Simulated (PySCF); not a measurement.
# ZnH2S (SMILES [SH][ZnH]) at 3 levels

Wanted: a comparison of 3 runs (MP2/pcseg-0, MP2/pcseg-1, MP2/pcseg-2) of ZnH2S. Input form: a Python script.

The results are computed with PySCF 2.14.0.

**1. The system as given**

ZnH2S: 4 atoms, total charge 0, spin state singlet. As SMILES, `[SH][ZnH]`. Geometry: relaxed at PBE0-D4/def2-TZVP.

Bond lengths: S1–Zn2 2.172 Å, S1–H3 1.345 Å, Zn2–H4 1.532 Å. Angles: S1–Zn2–H4 179.1°, Zn2–S1–H3 92.7°.

**2. The energy at MP2/pcseg-0 (run 1)**

The input, job.py:

```python
from pyscf import gto, mp

mol = gto.M(
    atom=[
    ('S', (-0.078900, -1.468800, 0.308900)),
    ('Zn', (-0.340600, 0.563600, -0.412000)),
    ('H', (1.019100, -1.144800, 1.014800)),
    ('H', (-0.544000, 1.989700, -0.932000)),
],
    basis='pcseg-0',
    spin=0,
    max_memory=1860,
    verbose=4,
    charge=0,
)

mf = mol.RHF()
mf.conv_tol = 1e-10
mf.kernel()
if not mf.converged:
    mf = mf.newton().run(mf.mo_coeff, mf.mo_occ)

pt = mp.MP2(mf, frozen=10).run()
e_tot = pt.e_tot
print(f'total energy: {e_tot:.8f} hartree')
```

Command:

```sh
OMP_NUM_THREADS=1 python job.py
```

The log of the run:

```text
PySCF version 2.14.0

[INPUT] num. atoms = 4
[INPUT] num. electrons = 48
[INPUT] charge = 0
[INPUT] spin (= nelec alpha-beta = 2S) = 0
[INPUT] symmetry False subgroup None
[INPUT] Mole.unit = angstrom
[INPUT] Symbol           X                Y                Z      unit          X                Y                Z       unit  Magmom
[INPUT]  1 S     -0.078900000000  -1.468800000000   0.308900000000 AA   -0.149099391228  -2.775629731761   0.583736399878 Bohr   0.0
[INPUT]  2 Zn    -0.340600000000   0.563600000000  -0.412000000000 AA   -0.643640718027   1.065049643805  -0.778567163321 Bohr   0.0
[INPUT]  3 H      1.019100000000  -1.144800000000   1.014800000000 AA    1.925819893544  -2.163358467402   1.917694071209 Bohr   0.0
[INPUT]  4 H     -0.544000000000   1.989700000000  -0.932000000000 AA   -1.028011011763   3.759988070047  -1.761224748095 Bohr   0.0

nuclear repulsion = 142.095423464302
number of shells = 7
number of NR pGTOs = 82
number of NR cGTOs = 41
basis = pcseg-0
ecp = {}

******** <class 'pyscf.scf.hf.RHF'> ********
method = RHF
initial guess = minao
damping factor = 0
level_shift factor = 0
DIIS = <class 'pyscf.scf.diis.CDIIS'>
diis_start_cycle = 1
diis_space = 8
diis_damp = 0
SCF conv_tol = 1e-10
SCF conv_tol_grad = None
SCF max_cycles = 50
direct_scf = True
direct_scf_tol = 1e-13
Set gradient conv threshold to 1e-05
Initial guess from minao.
init E= -2170.72957754427
  HOMO = -0.349989748632864  LUMO = 0.00332983289007283  gap/eV = 9.61432
cycle= 1 E= -2171.9705198017  delta_E= -1.24  |g|= 0.26  |ddm|= 1.92
  HOMO = -0.325147064400479  LUMO = 0.0878643312644578  gap/eV = 11.23861
cycle= 2 E= -2171.99962092801  delta_E= -0.0291  |g|= 0.0963  |ddm|= 0.543
  HOMO = -0.36437166784591  LUMO = 0.0880312154667804  gap/eV = 12.31051
cycle= 3 E= -2172.00190543909  delta_E= -0.00228  |g|= 0.035  |ddm|= 0.137
  HOMO = -0.365336390791932  LUMO = 0.0901440347658742  gap/eV = 12.39425
cycle= 4 E= -2172.00220958694  delta_E= -0.000304  |g|= 0.0156  |ddm|= 0.0497
  HOMO = -0.36296552066872  LUMO = 0.090238977314645  gap/eV = 12.33232
cycle= 5 E= -2172.00225563625  delta_E= -4.6e-05  |g|= 0.00198  |ddm|= 0.0181
  HOMO = -0.363040251880415  LUMO = 0.090048939017771  gap/eV = 12.32918
cycle= 6 E= -2172.00225894267  delta_E= -3.31e-06  |g|= 0.000432  |ddm|= 0.00768
  HOMO = -0.363055710607718  LUMO = 0.0900307204464497  gap/eV = 12.32911
cycle= 7 E= -2172.00225912059  delta_E= -1.78e-07  |g|= 9.08e-05  |ddm|= 0.00182
  HOMO = -0.363028539393468  LUMO = 0.0900344310335219  gap/eV = 12.32847
cycle= 8 E= -2172.00225912942  delta_E= -8.83e-09  |g|= 1.25e-05  |ddm|= 0.000422
  HOMO = -0.363028631989378  LUMO = 0.0900338430857968  gap/eV = 12.32846
cycle= 9 E= -2172.00225912955  delta_E= -1.27e-10  |g|= 1.95e-06  |ddm|= 4.99e-05
  HOMO = -0.363028609456935  LUMO = 0.0900337860382803  gap/eV = 12.32846
cycle= 10 E= -2172.00225912956  delta_E= -1.32e-11  |g|= 3.81e-07  |ddm|= 8.07e-06
  HOMO = -0.363028653873882  LUMO = 0.0900337892555356  gap/eV = 12.32846
Extra cycle  E= -2172.00225912956  delta_E= 9.09e-13  |g|= 1.62e-07  |ddm|= 9.39e-07
converged SCF energy = -2172.00225912956

******** <class 'pyscf.mp.mp2.RMP2'> ********
nocc = 14, nmo = 31
frozen orbitals 10
E(RMP2) = -2172.34895204548  E_corr = -0.346692915925523
E(SCS-RMP2) = -2172.32241240795  E_corr = -0.320153278387709
E_corr(same-spin) = -0.110628716218752
E_corr(oppo-spin) = -0.236064199706771
total energy: -2172.34895205 hartree
```

Wall time 0.89 s (1 thread of Arm Neoverse V1, shared host); peak memory 0.12 GiB.

**3. The energy at MP2/pcseg-1 (run 2)**

The input, calc.py:

```python
from pyscf import gto, mp

mol = gto.M(
    atom='''
S     -0.149099    -2.775630     0.583736
Zn    -0.643641     1.065050    -0.778567
H      1.925820    -2.163358     1.917694
H     -1.028011     3.759988    -1.761225
''',
    spin=0,
    charge=0,
    unit='bohr',
    max_memory=1860,
    verbose=3,
    basis='pcseg-1',
)

calc0 = mol.RHF()
calc0.conv_tol = 1e-10
calc0.kernel()
if not calc0.converged:
    calc0 = calc0.newton().run(calc0.mo_coeff, calc0.mo_occ)

pt = mp.MP2(calc0, frozen=10).run()
energy = pt.e_tot
print('E = %.10f Eh' % energy)
```

Command:

```sh
OMP_NUM_THREADS=1 python calc.py
```

The log of the run:

```text
converged SCF energy = -2176.25503236069
E(RMP2) = -2176.69902557754  E_corr = -0.443993216854322
E(SCS-RMP2) = -2176.66499199392  E_corr = -0.409959633234105
E = -2176.6990255775 Eh
```

Run time: 1.4 s. Hardware: 1 thread of Arm Neoverse V1, shared host; peak memory 0.14 GiB.

**4. The energy at MP2/pcseg-2 (run 3)**

The input, run.py:

```python
from pyscf import gto, scf, mp

mol = gto.M(
    atom='''
S     -0.149099    -2.775630     0.583736
Zn    -0.643641     1.065050    -0.778567
H      1.925820    -2.163358     1.917694
H     -1.028011     3.759988    -1.761225
''',
    unit='bohr',
    spin=0,
    verbose=3,
    max_memory=1860,
    basis='pcseg-2',
)

myscf = scf.RHF(mol)
myscf.conv_tol = 1e-10
myscf.kernel()
if not myscf.converged:
    myscf = myscf.newton().run(myscf.mo_coeff, myscf.mo_occ)

pt = mp.MP2(myscf, frozen=10).run()
energy = pt.e_tot
print('E = %.10f Eh' % energy)
```

Command:

```sh
OMP_NUM_THREADS=1 python run.py
```

The log of the run:

```text
converged SCF energy = -2176.54081706128
E(RMP2) = -2177.41873107302  E_corr = -0.877914011746311
E(SCS-RMP2) = -2177.3529895264  E_corr = -0.812172465119036
E = -2177.4187310730 Eh
```

Wall time 6.3 s (1 thread of Arm Neoverse V1, shared host); peak memory 0.38 GiB.

**5. Overview of the runs**

```
run        level   energy (Eh)  dipole moment (D) of the reference  HOMO energy (eV)  LUMO energy (eV)  wall time
  1  MP2/pcseg-0  -2172.348952                                2.72             -9.88              2.45     0.89 s
  2  MP2/pcseg-1  -2176.699026                                1.83            -10.00              2.37      1.4 s
  3  MP2/pcseg-2  -2177.418731                                1.54             -9.98              2.50      6.3 s
```

**6. What came out**

```
                                           quantity           value
                                run 3: total energy  -2177.41873 Eh
        run 3: dipole moment (Hartree–Fock density)          1.54 D
         run 3: HOMO energy (Hartree–Fock orbitals)        -9.98 eV
         run 3: LUMO energy (Hartree–Fock orbitals)         2.50 eV
       run 3: HOMO–LUMO gap (Hartree–Fock orbitals)        12.48 eV
run 3: correlation energy (10 core orbitals frozen)      -877.9 mEh
```

In words: Over the runs the total energy spans 137.956 eV. All runs together took 8.6 s, the longest 6.3 s.
